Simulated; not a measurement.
# HfSiW: the cost of one run

Computed with an electronic-structure code (DFT PBE, scalar-relativistic, plane waves, PAW, unless a step's input says otherwise).

**1. The structure to begin with**

It takes space group P4/mmm (No. 123, tetragonal). Conventional cell: a = 3.699 Å, b = 3.699 Å, c = 4.534 Å, α = 90.00°, β = 90.00°, γ = 90.00°. Hf (site symmetry 4/mmm) has 4 W at 2.62 Å as nearest neighbours. Si (site symmetry 4/mmm) is surrounded by 2 W at 2.27 Å. W (site symmetry 4/mmm) is surrounded by 2 Si at 2.27 Å.

Coordinates:

```xyz
3
Lattice="3.6986 0.0000 0.0000 0.0000 3.6986 0.0000 0.0000 0.0000 4.5341" Properties=species:S:1:pos:R:3 pbc="T T T"
Hf    0.0000    0.0000    0.0000
Si    1.8493    1.8493    2.2671
W     1.8493    1.8493    0.0000
```

The cell is invented: random cell by space group and Wyckoff sites (P4/mmm, No. 123). The dimensions are guesses.

**2. Probe: one point on a coarse mesh**

Input file input.yaml:

```yaml
crystal:
  lattice:
    - [3.69860404, 0.0, 0.0]
    - [0.0, 3.69860404, 0.0]
    - [0.0, 0.0, 4.53410415]
  atoms:
    - { symbol: Hf, position: [0.0, 0.0, 0.0] }
    - { symbol: Si, position: [0.5, 0.5, 0.5] }
    - { symbol: W, position: [0.5, 0.5, 0.0] }
basis:
  ecutwfc: 420
kpoints:
  mp_grid: { grid: [6, 6, 4] }
hamiltonian:
  xc: pbe
scf:
  occupations: { method: gaussian, width: 0.1 }
  lower_state_search: "off"
output:
  forces: true
  stress: true
  eigenvalues: true
```

Launch:

```console
$ dft run input.yaml --threads 1 --pin off --max-ram 2560MiB --backend cpu --events-out ev --progress --plain --runs-dir out
```

What time and memory should one allow on 1 thread of Arm Neoverse V1, shared host?

About 3.4 s, with a peak of 0.36 GiB.
